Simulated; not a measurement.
# La2TaO2: a trial structure relaxed, part 3 of 4

Where does this trial cell of La2TaO2 go when cell and atoms are let free?

DFT PBE, scalar-relativistic, plane waves, PAW.

**5. Spin check on a coarse mesh**

Input file input.yaml:

```yaml
crystal:
  lattice:
    - [3.8143935526, 0.0, 0.0]
    - [-1.9071967763, 3.3033617166, 0.0]
    - [0.0, 0.0, 7.8306523213]
  atoms:
    - { symbol: La, position: [0.6666666667, 0.3333333333, 0.2726738478] }
    - { symbol: La, position: [0.3333333333, 0.6666666667, 0.7273261522] }
    - { symbol: Ta, position: [0.0, 0.0, 0.0], spin: 1.0 }
    - { symbol: O, position: [0.3333333333, 0.6666666667, 0.0800140696] }
    - { symbol: O, position: [0.6666666667, 0.3333333333, 0.9199859304] }
basis:
  ecutwfc: 420
kpoints:
  mp_grid: { grid: [6, 6, 2] }
hamiltonian:
  xc: pbe
scf:
  occupations: { method: gaussian, width: 0.1 }
  lower_state_search: "off"
output:
  forces: true
  stress: true
  eigenvalues: true
  populations: true
magnetization:
  spin_polarized: true
```

Launch:

```sh
dft run input.yaml --threads 1 --pin off --max-ram 2560MiB --backend cpu --events-out ev --progress --plain --runs-dir out
```

What it wrote (excerpt; [...] marks lines left out):

```text
[...]
SCF converged after 18 iterations
Magnetization: -0.0001 μB (23.5000 up, 23.5000 down)
Absolute magnetization: 0.0001 μB (∫|ρ↑−ρ↓|, with the PAW one-centre terms)
Spin contamination: 0.0000 ħ² per cell (⟨S²⟩ above its minimum at these occupations)
[...]
       -0.000000      -0.418588       0.000000
        0.000000       0.000000       0.290230
  P = ⅓ Tr σ = -0.1823 GPa (-1.823 kbar)
--- Band table (eV; the first three rows and the last of 28) ---
[...]
--- Löwdin populations: 5 sites ---
  site symbol       q [e]    m [muB]
     0     La     10.8238    -0.0000
     1     La     10.8238    -0.0000
     2     Ta     12.0600     0.0000
     3      O      6.5703    -0.0000
     4      O      6.5703    -0.0000
  spilling = 0.003231 (of n_electrons = 47.000000)
```

Wall time 24 s (1 thread of AMD EPYC (Zen 3), shared host); peak memory 0.45 GiB.

By site:

```
atom  Löwdin electrons
 La1             10.82
 La2             10.82
 Ta3             12.06
  O4              6.57
  O5              6.57
```

The Löwdin counts miss 0.15 of the 47 electrons, which the atomic orbitals do not span, so they are no charges.

The same cell is solved with trial moments on Ta. The largest site moment that stays is 0.00 μB and the cell's total 0.00 μB. The workflow keeps spin only above 0.25 μB on a site, so the next run goes without spin.

**6. Final relaxation**

The end of the coarse run is made exact in the group found at a tolerance of 0.06 Å and reduced to its primitive cell.

Input file input.yaml:

```yaml
crystal:
  lattice:
    - [3.8143935526, 0.0, 0.0]
    - [-1.9071967763, 3.3033617166, 0.0]
    - [0.0, 0.0, 7.8306523213]
  atoms:
    - { symbol: La, position: [0.6666666667, 0.3333333333, 0.2726738478] }
    - { symbol: La, position: [0.3333333333, 0.6666666667, 0.7273261522] }
    - { symbol: Ta, position: [0.0, 0.0, 0.0] }
    - { symbol: O, position: [0.3333333333, 0.6666666667, 0.0800140696] }
    - { symbol: O, position: [0.6666666667, 0.3333333333, 0.9199859304] }
basis:
  ecutwfc: 420
kpoints:
  mp_grid: { grid: [12, 12, 6] }
hamiltonian:
  xc: pbe
scf:
  occupations: { method: gaussian, width: 0.1 }
output:
  forces: true
  stress: true
  eigenvalues: true
  write_density: true
  write_potential: true
  elf: true
  volumetric_format: npy
relax:
  adjacent_minimum: "off"
  f_tol: 0.01
  max_steps: 80
  cell: { stress_tol: 0.05 }
```

Launch:

```sh
dft run input.yaml --threads 1 --pin off --max-ram 2560MiB --backend cpu --events-out ev --progress --plain --runs-dir out
```

What it wrote:

```text
Warning: RAYON_NUM_THREADS=1 ignored (pool sized by the plan → 1); use --threads N
Engine: dft, x86_64-unknown-linux-gnu
Pseudopotentials: kind: paw
Pseudopotential: La, paw, valence charge 11, recommended cutoff 420 eV (normal), La.paw
Pseudopotential: Ta, paw, valence charge 13, recommended cutoff 420 eV (normal), Ta.paw
Pseudopotential: O, paw, valence charge 6, recommended cutoff 420 eV (normal), O.paw
Functional definition: PBE
  parameter kappa = 0.804
  parameter beta = 0.06672455060314922
  exchange = pbe_x(kappa = kappa, mu = beta*pi^2/3)
  correlation = pbe_c(beta = beta)
Crystal: 5 atoms, lattice volume = 98.669 Å³
Basis set: ecut = 420 eV, 1935 PW (Γ), exchange–correlation on 54×54×108 points (8 copies of the dense FFT grid, shifted against one another)
Bands: 29, of which v1, the nominal top of the filled ones, is band 24 counted from 1 (23 counted from 0)
Symmetry: 12 space group operations
Space group: P-3m1 (ITA 164), of the structure as read, at distance tolerance 4.6e-5 Å
k-points: 100 of 864
Non-local potential: La, projectors of the file, l = 0: 3, l = 1: 2, l = 2: 2, l = 3: 3
Non-local potential: Ta, projectors of the file, l = 0: 3, l = 1: 2, l = 2: 2, l = 3: 1
Non-local potential: O, projectors of the file, l = 0: 2, l = 1: 2, l = 2: 1
PAW form: soft (Blöchl's): semilocal exchange-correlation on the pseudo side does not see the compensation charge
PAW one-centre angular grid: La, 590 points (default); XC on 64 Gauss nodes
PAW one-centre angular grid: Ta, 590 points (default); XC on 64 Gauss nodes
PAW one-centre angular grid: O, 110 points (default); XC on 64 Gauss nodes
Initial density: superposition of atomic densities (neutral atoms: chi_scale 0, normalization atom), corrected by the library's trained network
Initial wavefunctions: pseudopotential atomic-orbital guess
Functional: x = pbe(κ = 0.804, μ = 0.2195149727645171), c = pbe(β = 0.06672455060314922)
SCF iter   1: F=—  HF=-23569.859292 eV  |F-HF|=—  |Δ(HF+E_count)|=         —  Δρ=1.93e-2  dr2=2.32e0  ethr=1.77e-3  ⟨swp⟩=6.4  Hψ=12947  notcnv=0
preconditioner: auto → Kerker (q_TF=auto, 2.411 Å⁻¹)  [metal: Δε(μ)=0.036 eV  Ē_g=11.467 eV  σ=0.100 eV  W_gap=0.20  n_scr=24 (ndim 8)  ℏωp=22.1 eV  f_vac=0.000  D(μ)=3.70/eV (n_scr^D=36)]
SCF iter   2: F=—  HF=-23569.704794 eV  |F-HF|=—  |Δ(HF+E_count)|=   1.54e-1  Δρ=7.38e-3  dr2=1.78e-1  ethr=1.77e-3  ⟨swp⟩=3.5  Hψ=4988  notcnv=0  defer=53
SCF iter   3: F=—  HF=-23569.677793 eV  |F-HF|=—  |Δ(HF+E_count)|=   2.70e-2  Δρ=4.00e-3  dr2=7.90e-2  ethr=3.79e-4  ⟨swp⟩=3.0  Hψ=3483  notcnv=0  defer=54
SCF iter   4: F=—  HF=-23569.665377 eV  |F-HF|=—  |Δ(HF+E_count)|=   1.24e-2  Δρ=1.79e-3  dr2=3.39e-3  ethr=1.68e-4  ⟨swp⟩=3.1  Hψ=5453  notcnv=0  defer=53
SCF iter   5: F=—  HF=-23569.664959 eV  |F-HF|=—  |Δ(HF+E_count)|=   4.18e-4  Δρ=1.07e-3  dr2=7.97e-4  ethr=7.21e-6  ⟨swp⟩=2.0  Hψ=5248  notcnv=0  defer=52
SCF iter   6: F=—  HF=-23569.664861 eV  |F-HF|=—  |Δ(HF+E_count)|=   9.84e-5  Δρ=2.75e-4  dr2=8.78e-5  ethr=1.70e-6  ⟨swp⟩=2.0  Hψ=3531  notcnv=0  defer=52
SCF iter   7: F=—  HF=-23569.664936 eV  |F-HF|=—  |Δ(HF+E_count)|=   7.56e-5  Δρ=5.71e-5  dr2=4.44e-6  ethr=1.87e-7  ⟨swp⟩=2.7  Hψ=4917  notcnv=0  defer=52
SCF iter   8: F=—  HF=-23569.664937 eV  |F-HF|=—  |Δ(HF+E_count)|=   5.48e-7  Δρ=1.11e-5  dr2=2.19e-7  ethr=9.44e-9  ⟨swp⟩=2.7  Hψ=4728  notcnv=0  defer=52
SCF iter   9: F=-23569.664937 eV  HF=-23569.664937 eV  |F-HF|=2.91e-11  |Δ(HF+E_count)|=   8.09e-9  Δρ=2.99e-6  dr2=1.25e-8  ethr=2.13e-10  ⟨swp⟩=18.7  Hψ=27179  notcnv=0
SCF 1 converged in 9 iterations: F = -23569.664937 eV  dr2 = 1.25e-8
relax step   1: F+E_penalty+E_count = -23569.66493685 eV  Δ(F+E_penalty+E_count) = +0.000e0 eV  max|allowed force component| = 5.094e-2 eV/Å  Δτ_max = 0.0000 Å  P = -0.120 GPa  Ω = 98.669 Å³  (9 SCF iters, dr2 threshold 1.00e-7 eV, accepted)
Crystal: 5 atoms, lattice volume = 98.176 Å³
Basis set: ecut = 420 eV, 1911 PW (Γ), exchange–correlation on 54×54×108 points (8 copies of the dense FFT grid, shifted against one another)
Initial density: handed on by an earlier stage of this run
Initial wavefunctions: those handed on with the density
iter 1 solved again at ethr=4.53e-4 eV; its pass at ethr=3.10e-3 eV (dr2=2.13e-1 eV) is discarded
SCF iter   1: F=—  HF=-23569.683287 eV  |F-HF|=—  |Δ(HF+E_count)|=         —  Δρ=5.43e-3  dr2=2.11e-1  ethr=4.53e-4  ⟨swp⟩=1.1  Hψ=16117  notcnv=0
preconditioner: auto → Kerker (q_TF=auto, 2.413 Å⁻¹)  [metal: Δε(μ)=0.019 eV  Ē_g=11.196 eV  σ=0.100 eV  W_gap=0.11  n_scr=24 (ndim 8)  ℏωp=22.2 eV  f_vac=0.000  D(μ)=3.84/eV (n_scr^D=36)]
SCF iter   2: F=—  HF=-23569.669692 eV  |F-HF|=—  |Δ(HF+E_count)|=   1.36e-2  Δρ=1.57e-3  dr2=1.21e-2  ethr=4.49e-4  ⟨swp⟩=2.2  Hψ=3333  notcnv=0
SCF iter   3: F=—  HF=-23569.668328 eV  |F-HF|=—  |Δ(HF+E_count)|=   1.36e-3  Δρ=9.13e-4  dr2=4.73e-3  ethr=2.57e-5  ⟨swp⟩=1.7  Hψ=3317  notcnv=0
SCF iter   4: F=—  HF=-23569.667685 eV  |F-HF|=—  |Δ(HF+E_count)|=   6.43e-4  Δρ=5.39e-4  dr2=5.20e-4  ethr=1.01e-5  ⟨swp⟩=2.6  Hψ=4769  notcnv=0
SCF iter   5: F=—  HF=-23569.667590 eV  |F-HF|=—  |Δ(HF+E_count)|=   9.41e-5  Δρ=1.94e-4  dr2=3.43e-5  ethr=1.11e-6  ⟨swp⟩=2.0  Hψ=4011  notcnv=0
SCF iter   6: F=—  HF=-23569.667689 eV  |F-HF|=—  |Δ(HF+E_count)|=   9.83e-5  Δρ=4.26e-5  dr2=1.40e-6  ethr=7.29e-8  ⟨swp⟩=2.0  Hψ=4516  notcnv=0
SCF iter   7: F=-23569.667689 eV  HF=-23569.667689 eV  |F-HF|=1.80e-9  |Δ(HF+E_count)|=   3.73e-7  Δρ=8.62e-6  dr2=8.71e-8  ethr=6.85e-10  ⟨swp⟩=18.1  Hψ=29544  notcnv=0
SCF 2 converged in 7 iterations: F = -23569.667689 eV  dr2 = 8.71e-8
relax step   2: F+E_penalty+E_count = -23569.66768919 eV  Δ(F+E_penalty+E_count) = -2.752e-3 eV  max|allowed force component| = 5.562e-2 eV/Å  Δτ_max = 0.0176 Å  P = -0.161 GPa  Ω = 98.176 Å³  energy of the carried Pulay correction = +7.970e-4 eV  (7 SCF iters, dr2 threshold 3.22e-7 eV, accepted)
Crystal: 5 atoms, lattice volume = 98.493 Å³
Basis set: ecut = 420 eV, 1947 PW (Γ), exchange–correlation on 54×54×108 points (8 copies of the dense FFT grid, shifted against one another)
iter 1 solved again at ethr=2.10e-4 eV; its pass at ethr=3.10e-3 eV (dr2=9.86e-2 eV) is discarded
SCF iter   1: F=—  HF=-23569.674691 eV  |F-HF|=—  |Δ(HF+E_count)|=         —  Δρ=3.65e-3  dr2=9.94e-2  ethr=2.10e-4  ⟨swp⟩=1.0  Hψ=16702  notcnv=0
preconditioner: auto → Kerker (q_TF=auto, 2.412 Å⁻¹)  [metal: Δε(μ)=0.010 eV  Ē_g=11.288 eV  σ=0.100 eV  W_gap=0.06  n_scr=24 (ndim 8)  ℏωp=22.1 eV  f_vac=0.000  D(μ)=4.09/eV (n_scr^D=36)]
SCF iter   2: F=—  HF=-23569.668339 eV  |F-HF|=—  |Δ(HF+E_count)|=   6.35e-3  Δρ=1.03e-3  dr2=5.74e-3  ethr=2.10e-4  ⟨swp⟩=1.7  Hψ=3021  notcnv=0
SCF iter   3: F=—  HF=-23569.667690 eV  |F-HF|=—  |Δ(HF+E_count)|=   6.49e-4  Δρ=5.99e-4  dr2=2.31e-3  ethr=1.22e-5  ⟨swp⟩=1.9  Hψ=3159  notcnv=0
SCF iter   4: F=—  HF=-23569.667375 eV  |F-HF|=—  |Δ(HF+E_count)|=   3.16e-4  Δρ=3.70e-4  dr2=2.12e-4  ethr=4.91e-6  ⟨swp⟩=2.4  Hψ=4488  notcnv=0
SCF iter   5: F=—  HF=-23569.667332 eV  |F-HF|=—  |Δ(HF+E_count)|=   4.22e-5  Δρ=1.35e-4  dr2=1.54e-5  ethr=4.51e-7  ⟨swp⟩=2.0  Hψ=4278  notcnv=0
SCF iter   6: F=—  HF=-23569.667425 eV  |F-HF|=—  |Δ(HF+E_count)|=   9.25e-5  Δρ=3.32e-5  dr2=1.28e-6  ethr=3.28e-8  ⟨swp⟩=2.0  Hψ=3848  notcnv=0
SCF iter   7: F=-23569.667425 eV  HF=-23569.667425 eV  |F-HF|=2.32e-8  |Δ(HF+E_count)|=   1.56e-7  Δρ=7.32e-6  dr2=7.47e-8  ethr=4.11e-10  ⟨swp⟩=17.7  Hψ=29496  notcnv=0
SCF 3 converged in 7 iterations: F = -23569.667425 eV  dr2 = 7.47e-8
relax step   3: F+E_penalty+E_count = -23569.66742508 eV  Δ(F+E_penalty+E_count) = +2.641e-4 eV  max|allowed force component| = 1.396e-2 eV/Å  Δτ_max = 0.0140 Å  P = +0.003 GPa  Ω = 98.493 Å³  energy of the carried Pulay correction = +2.833e-4 eV  (7 SCF iters, dr2 threshold 1.93e-7 eV, accepted)
Crystal: 5 atoms, lattice volume = 98.277 Å³
iter 1 solved again at ethr=1.86e-5 eV; its pass at ethr=3.10e-3 eV (dr2=8.73e-3 eV) is discarded
SCF iter   1: F=—  HF=-23569.668700 eV  |F-HF|=—  |Δ(HF+E_count)|=         —  Δρ=1.08e-3  dr2=8.60e-3  ethr=1.86e-5  ⟨swp⟩=1.5  Hψ=16136  notcnv=0
preconditioner: auto → Kerker (q_TF=auto, 2.413 Å⁻¹)  [metal: Δε(μ)=0.022 eV  Ē_g=11.240 eV  σ=0.100 eV  W_gap=0.13  n_scr=24 (ndim 8)  ℏωp=22.2 eV  f_vac=0.000  D(μ)=3.87/eV (n_scr^D=36)]
SCF iter   2: F=—  HF=-23569.668147 eV  |F-HF|=—  |Δ(HF+E_count)|=   5.53e-4  Δρ=3.57e-4  dr2=6.33e-4  ethr=1.83e-5  ⟨swp⟩=1.3  Hψ=2936  notcnv=0
SCF iter   3: F=—  HF=-23569.668074 eV  |F-HF|=—  |Δ(HF+E_count)|=   7.28e-5  Δρ=1.98e-4  dr2=2.14e-4  ethr=1.35e-6  ⟨swp⟩=1.9  Hψ=4169  notcnv=0
SCF iter   4: F=—  HF=-23569.668042 eV  |F-HF|=—  |Δ(HF+E_count)|=   3.26e-5  Δρ=9.81e-5  dr2=1.30e-5  ethr=4.56e-7  ⟨swp⟩=2.1  Hψ=3985  notcnv=0
SCF iter   5: F=—  HF=-23569.668141 eV  |F-HF|=—  |Δ(HF+E_count)|=   9.95e-5  Δρ=4.72e-5  dr2=1.80e-6  ethr=2.77e-8  ⟨swp⟩=2.0  Hψ=4741  notcnv=0
SCF iter   6: F=—  HF=-23569.668141 eV  |F-HF|=—  |Δ(HF+E_count)|=   2.42e-7  Δρ=1.14e-5  dr2=1.41e-7  ethr=3.82e-9  ⟨swp⟩=2.0  Hψ=3870  notcnv=0
SCF iter   7: F=-23569.668141 eV  HF=-23569.668141 eV  |F-HF|=3.42e-10  |Δ(HF+E_count)|=   1.95e-8  Δρ=2.30e-6  dr2=6.49e-9  ethr=2.37e-10  ⟨swp⟩=14.7  Hψ=25705  notcnv=0
SCF 4 converged in 7 iterations: F = -23569.668141 eV  dr2 = 6.49e-9
relax step   4: F+E_penalty+E_count = -23569.66814111 eV  Δ(F+E_penalty+E_count) = -7.160e-4 eV  max|allowed force component| = 7.832e-3 eV/Å  Δτ_max = 0.0050 Å  P = +0.030 GPa  Ω = 98.277 Å³  energy of the carried Pulay correction = +6.341e-4 eV  (7 SCF iters, dr2 threshold 1.11e-7 eV, accepted)
Initial wavefunctions: pseudopotential atomic-orbital guess (no wavefunctions were taken with the density)
iter 1 solved again at ethr=1.38e-6 eV; its pass at ethr=3.10e-3 eV (dr2=6.47e-4 eV) is discarded
SCF iter   1: F=—  HF=-23569.667539 eV  |F-HF|=—  |Δ(HF+E_count)|=         —  Δρ=5.29e-5  dr2=2.44e-7  ethr=1.38e-6  ⟨swp⟩=4.3  Hψ=21819  notcnv=0
eigensolver tolerance schedule: the retry pair's looser diagonalisation over-reported the residual by 2653.62 of it (diagonalisation noise at an unbounded share of the residual, at the tolerance the schedule requests for it); recorded, not acted on — ethr = c·dr2/N_el stays at c = 1.0e-1
preconditioner: auto → Kerker (q_TF=auto, 2.413 Å⁻¹)  [metal: Δε(μ)=0.022 eV  Ē_g=11.250 eV  σ=0.100 eV  W_gap=0.12  n_scr=24 (ndim 8)  ℏωp=22.2 eV  f_vac=0.000  D(μ)=3.91/eV (n_scr^D=36)]
SCF iter   2: F=—  HF=-23569.667645 eV  |F-HF|=—  |Δ(HF+E_count)|=   1.06e-4  Δρ=2.68e-5  dr2=7.46e-8  ethr=5.19e-10  ⟨swp⟩=3.1  Hψ=7231  notcnv=0
SCF iter   3: F=—  HF=-23569.667647 eV  |F-HF|=—  |Δ(HF+E_count)|=   1.85e-6  Δρ=1.06e-5  dr2=1.21e-8  ethr=1.59e-10  ⟨swp⟩=2.0  Hψ=3627  notcnv=0
SCF iter   4: F=—  HF=-23569.667647 eV  |F-HF|=—  |Δ(HF+E_count)|=   3.15e-7  Δρ=7.01e-7  dr2=4.99e-10  ethr=2.57e-11  ⟨swp⟩=2.0  Hψ=4711  notcnv=0
SCF iter   5: F=—  HF=-23569.667647 eV  |F-HF|=—  |Δ(HF+E_count)|=  1.09e-10  Δρ=3.31e-7  dr2=1.16e-10  ethr=1.06e-12  ⟨swp⟩=2.0  Hψ=4980  notcnv=0
SCF iter   6: F=—  HF=-23569.667647 eV  |F-HF|=—  |Δ(HF+E_count)|=  7.28e-12  Δρ=1.35e-7  dr2=7.47e-11  ethr=1.00e-12  ⟨swp⟩=11.5  Hψ=17397  notcnv=0
SCF iter   7: F=-23569.667647 eV  HF=-23569.667647 eV  |F-HF|=7.28e-12  |Δ(HF+E_count)|=    0.00e0  Δρ=6.23e-8  dr2=6.31e-12  ethr=1.00e-12  ⟨swp⟩=6.5  Hψ=13580  notcnv=0
SCF 5 converged in 7 iterations: F = -23569.667647 eV  dr2 = 6.31e-12
relax step   5: F+E_penalty+E_count = -23569.66764728 eV  Δ(F+E_penalty+E_count) = +4.938e-4 eV  max|allowed force component| = 7.935e-3 eV/Å  Δτ_max = 0.0000 Å  P = +0.020 GPa  Ω = 98.277 Å³  stress off target by 3.01e-2 GPa  SCF on the basis re-selected at this cell (its energy is not comparable with the rows above)  (7 SCF iters)
basis re-selected at this cell: Δ(F+E_penalty+E_count) = +4.938e-4 eV, ΔP = -0.009 GPa vs the last step (what re-selecting the basis moved, of the pressure what is left beyond the Pulay correction that the steps carried, after the strain that the cell walked since its last selection, with what the two solves' SCF thresholds leave and, on support functions, any second-order correction that the steps lacked; it is no measure of the basis error at this ecutwfc). This SCF's stress stands 3.01e-2 GPa from its target on what of the cell is left free (relax.cell.stress_tol is 5.00e-2 GPa) and its largest allowed force component is 7.94e-3 eV/Å (relax.f_tol is 1.00e-2 eV/Å): within both
SCF converged after 7 iterations
Free energy (F): -23569.667647 eV
Harris-Foulkes:  -23569.667647 eV  (|F-HF|=7.28e-12)
Internal energy: -23569.648083 eV  (E = F + TS)
E sigma→0 (E₀):  -23569.657865 eV
Entropy (-TS):   -0.019565 eV (-3.913 meV/atom)
Fermi energy:    13.469208 eV
--- Per-component energies (eV) ---
  E_band       = -191.453716
  E_kinetic    = 1106.200206
  E_local      = -3630.105902  (includes V_loc(G=0)·N_el)
  E_nonlocal   = 303.020109
  E_hartree    = 1515.372934
  E_xc         = -646.135227
  E_vxc        = -689.694678  (∫ρ·V_xc dr)
  E_paw        = -19546.074584  (= ΣΔE_a)
  E_vpaw       = -311.624342  (= ΣTr[D̂ρ^β])
  E_aug_tail   = 0.004929  (compensation charges beyond the density's cutoff)
  E_ewald      = -2671.930547
  E_smearing   = -0.019565  (= −TS)
  E_closure    = 0.000000  (closes the sum)
  Σ components = -23569.667647   (vs F -23569.667647, Δ=0.00e0)
--- Forces (eV/Å), atoms counted from 1 ---
  atom   1  La    -0.00000000     0.00000000    -0.00075049
  atom   2  La     0.00000000    -0.00000000     0.00075049
  atom   3  Ta     0.00000000     0.00000000     0.00000000
  atom   4  O     -0.00000000     0.00000000     0.00793517
  atom   5  O      0.00000000    -0.00000000    -0.00793517
  max |Σ_I F_I| component: 4.63e-17 eV/Å
--- Stress (GPa, compression-positive) ---
        0.015075      -0.000000       0.000000
        0.000000       0.015075      -0.000000
        0.000000      -0.000000       0.030064
  P = ⅓ Tr σ = 0.0201 GPa (0.201 kbar)
--- Band table (eV; the first three rows and the last of 100) ---
  k-point 0: bands = ["-54.9018", "-21.5300", "-21.5300", "-21.3396", "-19.1934", "-19.0891", "-7.3775", "-5.4275", "-2.7624", "-2.5882", "-2.5011", "-2.5011", "-2.4290", "-2.4290", "5.9440", "5.9440", "7.1185", "8.9062", "9.0547", "9.0547", "11.2588", "12.3121", "12.3121", "12.8786", "13.5821", "15.1143", "15.3298", "15.4141", "15.4141"]
  k-point 1: bands = ["-54.9018", "-21.5300", "-21.5300", "-21.3397", "-19.1883", "-19.0943", "-7.3735", "-5.4305", "-2.8752", "-2.4969", "-2.4969", "-2.4715", "-2.4333", "-2.4333", "5.9441", "5.9441", "7.1147", "8.8415", "9.0558", "9.0558", "11.4128", "12.3259", "12.3259", "12.8335", "13.6053", "15.0063", "15.3225", "15.4140", "15.4140"]
  k-point 2: bands = ["-54.9018", "-21.5300", "-21.5300", "-21.3398", "-19.1758", "-19.1067", "-7.3653", "-5.4364", "-2.9967", "-2.4859", "-2.4859", "-2.4445", "-2.4445", "-2.3420", "5.9443", "5.9443", "7.1076", "8.7248", "9.0580", "9.0580", "11.7861", "12.3542", "12.3542", "12.6267", "13.7530", "14.6953", "15.3360", "15.4202", "15.4202"]
  k-point 99: bands = ["-54.8990", "-21.6308", "-21.6308", "-21.2742", "-19.0122", "-19.0122", "-6.3737", "-6.3737", "-3.2275", "-3.1725", "-3.0139", "-3.0139", "-2.6741", "-2.6741", "6.0390", "7.4746", "7.4746", "9.0112", "9.0112", "9.3227", "12.1031", "13.2254", "13.2254", "13.6133", "14.3502", "14.3502", "14.5761", "15.3791", "15.3791"]
--- Relaxed structure (4 steps of the walk, 4 accepted, 1 SCFs on fresh bases) ---
  F+E_penalty+E_count = -23569.66764728 eV   max|allowed force component| = 7.935e-3 eV/Å   (the final SCF, on the basis selected at the relaxed cell)
  cell:  # Å, volume = 98.2766 Å³
    - [3.797455219834495, -1.4414086047028703e-32, 6.926577585398238e-20]
    - [-1.8987276099172474, 3.288692690110493, -3.463288792698266e-20]
    - [1.4219723292751095e-19, 2.4042682547181548e-32, 7.869267793198218]
  atoms:
    - { symbol: La, position: [0.6666666666666666, 0.3333333333333333, 0.2737726579674108] }
    - { symbol: La, position: [0.3333333333333333, 0.6666666666666666, 0.7262273420325891] }
    - { symbol: Ta, position: [-3.384019795708645e-34, 4.858510081598577e-35, 5.795634610449096e-70] }
    - { symbol: O, position: [0.3333333333333333, 0.6666666666666666, 0.08211137627738398] }
    - { symbol: O, position: [0.6666666666666666, 0.3333333333333333, 0.9178886237226159] }
```

It took 3.9 min on 1 thread of AMD EPYC (Zen 3), shared host; peak memory 0.57 GiB.

Step by step:

```
step  energy from step 1 (eV/cell)  largest force component (eV/Å)  pressure (GPa)  volume (Å³)
   1                        0.0000                          0.0509           -0.12        98.67
   2                       -0.0028                          0.0556           -0.16        98.18
   3                       -0.0025                          0.0140            0.00        98.49
   4                       -0.0032                          0.0078            0.03        98.28
   5                       -0.0027                          0.0079            0.02        98.28
```

Step 1 is the start. Step 5 repeats the geometry before it on a plane-wave basis chosen anew for that cell, so its energy need not be comparable with the rows above.

|  | before | after | change |
| --- | --- | --- | --- |
| a (Å) | 3.814 | 3.797 | -0.4 % |
| b (Å) | 3.814 | 3.797 | -0.4 % |
| c (Å) | 7.831 | 7.869 | +0.5 % |
| volume (Å³/atom) | 19.73 | 19.66 | -0.4 % |
| shortest distance (Å) | 2.290 | 2.286 | -0.2 % |
| space group (0.01 Å) | P-3m1 | P-3m1 | same |

The run keeps the 12 symmetry operations of the start, so it could not have lowered the symmetry.

Density in a lattice plane of the grid's cell (edges 3.80 and 7.87 Å, at 0.333 of the third edge), which holds La and O.

Ten even steps from ' ' (0.06 e/Å³) to '@' (6.88 e/Å³):
```
            ::**%%**..  
            ::##@@##::  
              ::--::    
                        
                        
                        
                        
                        
                        
                        
                        
                ..      
            ..::::::..  
          ..::::::::::..
          ..::::..::::..
            ..::::::..  
                ..      
                        
                        
              ..::..    
```
Columns run along the first of these edges and rows up along the second, over one cell in 12 and 20 even steps from the bottom left corner. Atoms in the plane (fractional): La at (0.67, 0.27), O at (0.67, 0.92).

ELF in the same plane.

Ten even steps from '0' (0.04) to '9' (0.84):
```
012114986894
122215974795
123213799983
145410267620
356531011100
356531000001
234321122211
111111244421
211122344432
344332100012
245421011101
112112689862
201027999997
300039930399
300038830388
111116998996
112212578752
122211000001
011110123210
001001699961
```
Columns run along the first of these edges and rows up along the second, over one cell in 12 and 20 even steps from the bottom left corner. Atoms in the plane (fractional): La at (0.67, 0.27), O at (0.67, 0.92).

Both are smooth fields of the valence electrons: close to the nuclei they are not physical.

The highest ELF values outside the cores: 0.83 in the shell around O, 0.6 Å from O; 0.79 between the atoms, 2.8 Å from La.

[end of part 3 of 4]
